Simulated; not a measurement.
# ZnSe: the cost of one run

Method: DFT PBE+D3(BJ), scalar-relativistic, plane waves, PAW.

6 further runs of the same task are left out: 6 set aside as unsound or not needed. Runs told in other sessions of the task aren't counted.

## (1) The starting structure

The structure is triclinic, space group P1 (No. 1). The conventional cell has a = 4.065 Å, b = 4.065 Å, c = 18.012 Å, α = 90.00°, β = 90.00°, γ = 120.00°. Zn (site symmetry 1) has 3 Se at 2.36 Å in its first shell of neighbours. Se (site symmetry 1) is surrounded by 3 Zn at 2.36 Å.

As a file:

```cif
data_structure
_symmetry_space_group_name_H-M 'P1'
_symmetry_Int_Tables_number 1
_cell_length_a 4.0654
_cell_length_b 4.0654
_cell_length_c 18.0125
_cell_angle_alpha 90.000
_cell_angle_beta 90.000
_cell_angle_gamma 120.000
_cell_volume 257.82
loop_
_atom_site_label
_atom_site_type_symbol
_atom_site_symmetry_multiplicity
_atom_site_Wyckoff_symbol
_atom_site_fract_x
_atom_site_fract_y
_atom_site_fract_z
_atom_site_occupancy
Zn1 Zn 1 a 0.33333 0.66667 0.26405 1
Se1 Se 1 a 0.66667 0.33333 0.24983 1
Zn2 Zn 1 a 0.66667 0.55556 0.51145 1
Se2 Se 1 a 0.33333 0.88889 0.49722 1
```

This is the geometry of the first run shown, built on a cell relaxed beforehand with the same method.

## (2) Plan of the line

Atoms count from 1 in the order of the input.

The upper layer of a bilayer is slid over the lower one; relaxed at each slide: nothing; the origin of the map has Se4 above Zn1; the distance between the facing planes is held at 4.20 Å.

First coordinate, slide of the upper layer along the first cell vector, from Se4 above Zn1: 9 values from 0.000 to 0.889, periodic. Second coordinate, slide of the upper layer along the second cell vector, from Se4 above Zn1: 9 values from 0.000 to 0.889, periodic.

Nothing else is relaxed. Points are written as (first, second).

The two vectors of the plane (Å): (4.065, 0.000, 0.000); (-2.033, 3.521, 0.000).

## (3) Point (0/9, 2/9) of the map's two axes

A dipole layer in the vacuum cancels the field that periodic copies would set up if the slab's two faces differ.

Input file input.yaml:

```yaml
crystal:
  lattice:
    - [4.0653986878, 0.0, 0.0]
    - [-2.0326993439, 3.5207385402, 0.0]
    - [0.0, 0.0, 18.0124955891]
  atoms:
    - { symbol: Zn, position: [0.3333333333, 0.6666666667, 0.2640526834] }
    - { symbol: Se, position: [0.6666666667, 0.3333333333, 0.2498265705] }
    - { symbol: Zn, position: [0.6666666667, 0.5555555556, 0.511450262] }
    - { symbol: Se, position: [0.3333333333, 0.8888888889, 0.4972241492] }
basis:
  ecutwfc: 420
kpoints:
  mp_grid: { grid: [9, 9, 1] }
hamiltonian:
  xc: pbe
  pseudopotentials: { kind: paw, paw: { folder: soft_1 } }
  dispersion: d3bj
scf:
  occupations: { method: gaussian, width: 0.05 }
output:
  forces: true
  eigenvalues: true
efield:
  axis: 3
  dipole_correction: true
  ramp_width: 0.04
```

Launch:

```
dft run input.yaml --threads 1 --pin off --max-ram 3072MiB --backend cpu --events-out ev --progress --plain --runs-dir out
```

What time and memory should one allow on 1 thread of Arm Neoverse V1, shared host?

About 47 s, with a peak of 0.57 GiB.
